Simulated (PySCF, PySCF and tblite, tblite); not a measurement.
# C₅H₆N₂OS: a path driven as rotation about a bond, and NMR exchange, part 2 of 2

PySCF and tblite. Atoms count from 0. The steps go on from the part before.

### 7 Shieldings, saddle of leg 1: B3LYP/pcSseg-1

Job settings and geometry (Å):

```
{"job": {"kind": "nmr", "xc": "B3LYP", "basis": "pcSseg-1", "pop": false}, "charge": 0, "multiplicity": 1}
C     -2.663346    -0.848417    -0.208759
C     -1.895509     0.205180     0.499844
S     -2.559867     1.452345     1.290928
C     -0.435505     0.088930     0.465249
N      0.371134     0.620970    -0.398869
C      1.605212     0.228816     0.045153
C      2.860846     0.606452    -0.631267
N      1.536947    -0.505366     1.117134
O      0.213600    -0.609678     1.407198
H     -2.420200    -1.827757     0.207179
H     -2.378330    -0.862340    -1.262076
H     -3.730496    -0.664957    -0.118433
H      2.947296     1.690945    -0.655560
H      2.844348     0.247764    -1.658541
H      3.703870     0.177112    -0.099182
```

Standard output:

```text
coarse grid: 13984 points
cycle   1  E = -776.7932296246  dE =  1.654e+00  |g| = 6.525e-01  |ddm| = 3.877e+00
cycle   2  E = -776.6041567743  dE =  1.891e-01  |g| = 1.138e+00  |ddm| = 1.444e+00
cycle   3  E = -776.8721497797  dE = -2.680e-01  |g| = 2.449e-01  |ddm| = 1.105e+00
cycle   4  E = -776.8852747602  dE = -1.312e-02  |g| = 9.695e-02  |ddm| = 3.369e-01
cycle   5  E = -776.8875753809  dE = -2.301e-03  |g| = 2.681e-02  |ddm| = 1.209e-01
cycle   6  E = -776.8877123435  dE = -1.370e-04  |g| = 5.714e-03  |ddm| = 2.122e-02
cycle   7  E = -776.8877184904  dE = -6.147e-06  |g| = 2.050e-03  |ddm| = 5.642e-03
final grid: 133216 points
cycle   8  E = -776.9651705098  dE = -2.383e-05  |g| = 9.648e-03  |ddm| = 2.280e-02
cycle   9  E = -776.9651125856  dE =  5.792e-05  |g| = 1.924e-02  |ddm| = 1.980e-02
cycle  10  E = -776.9651886619  dE = -7.608e-05  |g| = 2.389e-03  |ddm| = 1.501e-02
cycle  11  E = -776.9651898797  dE = -1.218e-06  |g| = 4.899e-04  |ddm| = 1.958e-03
cycle  12  E = -776.9651899224  dE = -4.275e-08  |g| = 2.151e-04  |ddm| = 5.239e-04
cycle  13  E = -776.9651899320  dE = -9.578e-09  |g| = 6.338e-05  |ddm| = 2.469e-04
cycle  14  E = -776.9651899329  dE = -8.756e-10  |g| = 3.102e-05  |ddm| = 1.030e-04
converged SCF energy = -776.9651899329

GIAO shielding tensors (ppm)
atom      isotropic    diamagn.    paramagn.     s11        s22        s33       span
  0 C      133.766     246.783    -113.017    100.973    123.904    176.421     75.448
  1 C      -82.704     256.567    -339.271   -262.940   -118.025    132.852    395.792
  2 S     -752.001    1056.057   -1808.058  -2369.729   -487.001    600.727   2970.455
  3 C       -3.015     262.419    -265.434    -80.800    -11.569     83.324    164.124
  4 N      -24.838     332.322    -357.161   -186.821    -75.303    187.608    374.429
  5 C        8.506     260.736    -252.230    -82.155     15.835     91.838    173.993
  6 C      167.806     245.318     -77.512    155.827    163.256    184.336     28.510
  7 N     -127.101     326.385    -453.486   -314.971   -109.379     43.046    358.017
  8 O      -81.337     404.695    -486.033   -203.717   -127.735     87.440    291.157
  9 H       28.339      28.896      -0.557     25.205     28.419     31.394      6.188
 10 H       28.330      29.442      -1.112     25.118     28.378     31.494      6.377
 11 H       28.258      28.078       0.180     25.609     27.452     31.711      6.102
 12 H       29.249      27.465       1.784     25.225     27.415     35.108      9.883
 13 H       29.283      28.430       0.853     25.310     27.546     34.992      9.682
 14 H       29.207      26.330       2.877     24.865     28.003     34.753      9.889
```

It took 36 s on 1 thread of Intel Xeon Platinum 8375C at 2.90GHz, shared host; peak memory 0.85 GiB.

In short: HOMO -6.78 eV, LUMO -3.01 eV; dipole 2.21 D.

### 8 Shieldings, end: B3LYP/pcSseg-1

Job settings and geometry (Å):

```
{"job": {"kind": "nmr", "xc": "B3LYP", "basis": "pcSseg-1", "pop": false}, "charge": 0, "multiplicity": 1}
C     -2.750186    -0.758974     0.228432
C     -1.850668     0.417274     0.363879
S     -2.372670     1.896190     0.803224
C     -0.454524     0.199385     0.083984
N      0.522748     1.062631     0.132835
C      1.611296     0.332731    -0.219781
C      2.973319     0.892663    -0.307120
N      1.315284    -0.917330    -0.472816
O     -0.019000    -1.022886    -0.281351
H     -2.425142    -1.557815     0.895957
H     -2.701064    -1.152524    -0.787512
H     -3.773151    -0.479312     0.463353
H      2.984925     1.707261    -1.028383
H      3.668875     0.116041    -0.609114
H      3.261954     1.298414     0.660327
```

Standard output:

```text
coarse grid: 13984 points
cycle   1  E = -776.8027642385  dE =  1.654e+00  |g| = 6.354e-01  |ddm| = 3.896e+00
cycle   2  E = -776.6496267516  dE =  1.531e-01  |g| = 1.038e+00  |ddm| = 1.582e+00
cycle   3  E = -776.8800131737  dE = -2.304e-01  |g| = 2.279e-01  |ddm| = 1.211e+00
cycle   4  E = -776.8916618408  dE = -1.165e-02  |g| = 9.000e-02  |ddm| = 3.534e-01
cycle   5  E = -776.8935961799  dE = -1.934e-03  |g| = 2.920e-02  |ddm| = 1.227e-01
cycle   6  E = -776.8937445720  dE = -1.484e-04  |g| = 8.485e-03  |ddm| = 2.364e-02
cycle   7  E = -776.8937555858  dE = -1.101e-05  |g| = 4.089e-03  |ddm| = 8.290e-03
cycle   8  E = -776.8937590370  dE = -3.451e-06  |g| = 8.341e-04  |ddm| = 3.461e-03
final grid: 133216 points
cycle   9  E = -776.9714294859  dE = -3.433e-05  |g| = 7.088e-03  |ddm| = 2.871e-02
cycle  10  E = -776.9714130778  dE =  1.641e-05  |g| = 1.142e-02  |ddm| = 1.240e-02
cycle  11  E = -776.9714393763  dE = -2.630e-05  |g| = 2.024e-03  |ddm| = 9.204e-03
cycle  12  E = -776.9714402913  dE = -9.150e-07  |g| = 2.121e-04  |ddm| = 1.812e-03
cycle  13  E = -776.9714402958  dE = -4.521e-09  |g| = 1.617e-04  |ddm| = 3.136e-04
cycle  14  E = -776.9714403010  dE = -5.198e-09  |g| = 6.460e-05  |ddm| = 1.985e-04
cycle  15  E = -776.9714403020  dE = -9.593e-10  |g| = 1.480e-05  |ddm| = 6.839e-05
converged SCF energy = -776.9714403020

GIAO shielding tensors (ppm)
atom      isotropic    diamagn.    paramagn.     s11        s22        s33       span
  0 C      139.721     246.078    -106.357    113.204    127.148    178.812     65.608
  1 C      -60.668     258.512    -319.180   -237.438    -80.332    135.766    373.203
  2 S     -892.994    1056.274   -1949.268  -2882.361   -402.223    605.601   3487.962
  3 C        3.512     260.420    -256.908    -58.692      9.011     60.215    118.907
  4 N      -41.504     333.997    -375.501   -215.469   -105.809    196.767    412.236
  5 C        4.797     262.031    -257.235    -84.650      7.715     91.324    175.974
  6 C      167.738     245.588     -77.850    156.257    162.691    184.265     28.007
  7 N     -135.562     326.269    -461.831   -356.630    -82.757     32.702    389.332
  8 O      -78.714     404.666    -483.380   -232.280   -109.809    105.948    338.228
  9 H       28.207      29.319      -1.112     24.664     28.393     31.564      6.900
 10 H       28.208      29.236      -1.028     24.668     28.387     31.569      6.901
 11 H       28.375      28.131       0.244     24.674     28.571     31.880      7.206
 12 H       29.209      27.436       1.773     25.303     27.423     34.901      9.598
 13 H       29.178      26.840       2.338     24.654     28.231     34.649      9.995
 14 H       29.209      27.537       1.673     25.312     27.414     34.902      9.591
```

It took 35 s on 1 thread of Intel Xeon Platinum 8375C at 2.90GHz, shared host; peak memory 0.85 GiB.

Key values: HOMO -6.51 eV, LUMO -3.42 eV; dipole 0.98 D.

### 9 Barriers, rates and exchange

Job settings and geometry (Å):

```
{"job": {"smiles": "CC(=S)c1nc(C)no1", "charge": 0, "mult": 1, "motion": "rotation", "what": "aryl carbonyl or vinyl", "atoms": [3, 1], "drives": [{"terms": [["t", [4, 3, 1, 0], 0.25], ["t", [4, 3, 1, 2], 0.25], ["t", [8, 3, 1, 0], 0.25], ["t", [8, 3, 1, 2], 0.25]], "by": 180, "n": 12}], "study": "path", "level": {"kind": "nmr", "xc": "B3LYP", "basis": "pcSseg-1"}, "fields": [60, 100, 360], "first": 2, "seed": 134, "kind": "path"}, "charge": 0, "multiplicity": 1}
C     -2.527748    -0.400604    -0.492319
C     -1.865918    -0.017013     0.781055
S     -2.659550     0.141699     2.196145
C     -0.446138     0.218880     0.711178
N      0.305599     0.093061    -0.353685
C      1.543736     0.419105     0.097236
C      2.750009     0.423648    -0.753014
N      1.544995     0.727569     1.370039
O      0.266447     0.601923     1.779089
H     -2.010126    -1.248177    -0.939614
H     -2.456028     0.422783    -1.203483
H     -3.571979    -0.643238    -0.318185
H      2.605432     1.105566    -1.588512
H      2.915240    -0.573061    -1.157405
H      3.607793     0.732040    -0.163942
```

Standard output:

```text
stationary points (kcal/mol above the start)
  n  kind          group   xTB      DFT    lowest mode
  0  minimum      C1       0.00     0.00      36.4
  1  saddle       C1       4.61     5.56     -56.4
  2  minimum      Cs       0.43     1.50      47.1

GFN2-xTB energies: T/K, barrier G, reaction G (kcal/mol), k forward, k back (1/s)
 150.00     4.68     0.46   4.76e+05    4.5e+06
 200.00     4.79     0.47   2.45e+07    1.6e+08
 250.00     4.90     0.48    2.7e+08   1.41e+09
 298.15     5.02     0.48    1.3e+09   5.83e+09
 350.00     5.15     0.48   4.42e+09   1.76e+10
 400.00     5.29     0.48   1.08e+10   3.94e+10
 500.00     5.57     0.47   3.84e+10   1.24e+11

B3LYP/pcSseg-1 + D3(BJ) energies: T/K, barrier G, reaction G (kcal/mol), k forward, k back (1/s)
 150.00     5.63     1.53   1.97e+04   6.71e+06
 200.00     5.74     1.54   2.25e+06   2.16e+08
 250.00     5.85     1.54      4e+07   1.79e+09
 298.15     5.97     1.55   2.62e+08   7.13e+09
 350.00     6.10     1.55   1.13e+09   2.09e+10
 400.00     6.24     1.55   3.26e+09   4.58e+10
 500.00     6.52     1.54   1.48e+10    1.4e+11
```

Barriers by level (kcal/mol; entropies in cal/(mol K)). Zero-point and thermal terms come from xTB in every row. ΔG‡ leaves symmetry out; the rate counts one path; effective ΔG‡, where given, is the barrier that would give that rate by Eyring's equation alone:

| level | ΔE‡ | with zero-point | ΔH‡ | ΔS‡ | ΔG‡ (298 K) | ΔE of reaction | k at 298 K (1/s) | effective ΔG‡ |
| --- | --- | --- | --- | --- | --- | --- | --- | --- |
| GFN2-xTB | 4.61 | 4.45 | 3.92 | -3.7 | 5.02 | 0.43 | 1.3e+09 | 5.02 |
| B3LYP/pcSseg-1 + D3(BJ) | 5.56 | 5.40 | 4.87 | -3.7 | 5.97 | 1.50 | 2.6e+08 | 5.97 |

Sites that the driver pairs across this motion, and where their lines would merge (no couplings; faster rotations or exchange between molecules can average them sooner):

| nucleus | sites: shielding (ppm) | proton frequency (MHz) | spread (Hz) | coalescence (K) | lines at 298 K |
| --- | --- | --- | --- | --- | --- |
| ¹⁷O | O8: -92.9; O8 (end): -78.7 | 360 | 690 | not given | – |
| ¹⁵N | N4: -24.4; N4 (end): -41.5 | 360 | 624 | not given | – |
| ¹⁵N | N7: -148.1; N7 (end): -135.6 | 360 | 457 | not given | – |
| ¹³C | C1: -64.9; C1 (end): -60.7 | 360 | 382 | not given | – |
| ¹³C | C0: 138.5; C0 (end): 139.7 | 360 | 111 | not given | – |
| ¹³C | C5: 5.5; C5 (end): 4.8 | 360 | 68 | not given | – |
| ¹H | H9, H10, H11: 28.21; H9, H10, H11 (end): 28.26 | 360 | 20 | not given | – |
| ¹H | H12, H13, H14: 29.15; H12, H13, H14 (end): 29.20 | 360 | 18 | not given | – |

A dash: the driver gave no coalescence for this row (it judged the minor form too scarce).

Rows that set an atom against itself at the end compare its shielding in the two forms.

Lines of quadrupolar nuclei are broad, so their coalescence could hardly be seen.

### 10 Nudged elastic band

Job settings and geometry (Å):

```
{"job": {"spring": 50, "steps": 30, "start": "idpp", "xc": "GFN2-xTB", "basis": "xTB", "kind": "neb"}, "charge": 0, "multiplicity": 1}
C     -2.527748    -0.400604    -0.492319
C     -1.865918    -0.017013     0.781055
S     -2.659550     0.141699     2.196145
C     -0.446138     0.218880     0.711178
N      0.305599     0.093061    -0.353685
C      1.543736     0.419105     0.097236
C      2.750009     0.423648    -0.753014
N      1.544995     0.727569     1.370039
O      0.266447     0.601923     1.779089
H     -2.010126    -1.248177    -0.939614
H     -2.456028     0.422783    -1.203483
H     -3.571979    -0.643238    -0.318185
H      2.605432     1.105566    -1.588512
H      2.915240    -0.573061    -1.157405
H      3.607793     0.732040    -0.163942
```

Standard output:

```text
image   E - E0 / eV
  0       0.0000
  1       0.1329
  2       0.3672
  3       0.4651
  4       0.3569
  5       0.1485
  6       0.0188
```

This input is unsound on purpose: springs far too stiff.

The run did not converge, so its numbers are no properties of the molecule.

### 11 Outcome

This closing draws on all 2 parts.

| quantity | value |
| --- | --- |
| barrier (B3LYP/pcSseg-1 + D3(BJ)) | ΔE‡ 5.6, ΔG‡(298 K) 6.0 kcal/mol |
| barrier (GFN2-xTB) | ΔE‡ 4.6 kcal/mol |
| rate at 298 K | 2.6e+08 s⁻¹ |
| end of the path | 1.5 kcal/mol from the start |
| stages that failed or stayed incomplete | 1 |

DFT puts the top 5.6 kcal/mol above the start (xTB: 4.6); the rate from the DFT barrier is 2.6e+08 s⁻¹ at 298 K. An error of 1.4 kcal/mol changes that rate tenfold.
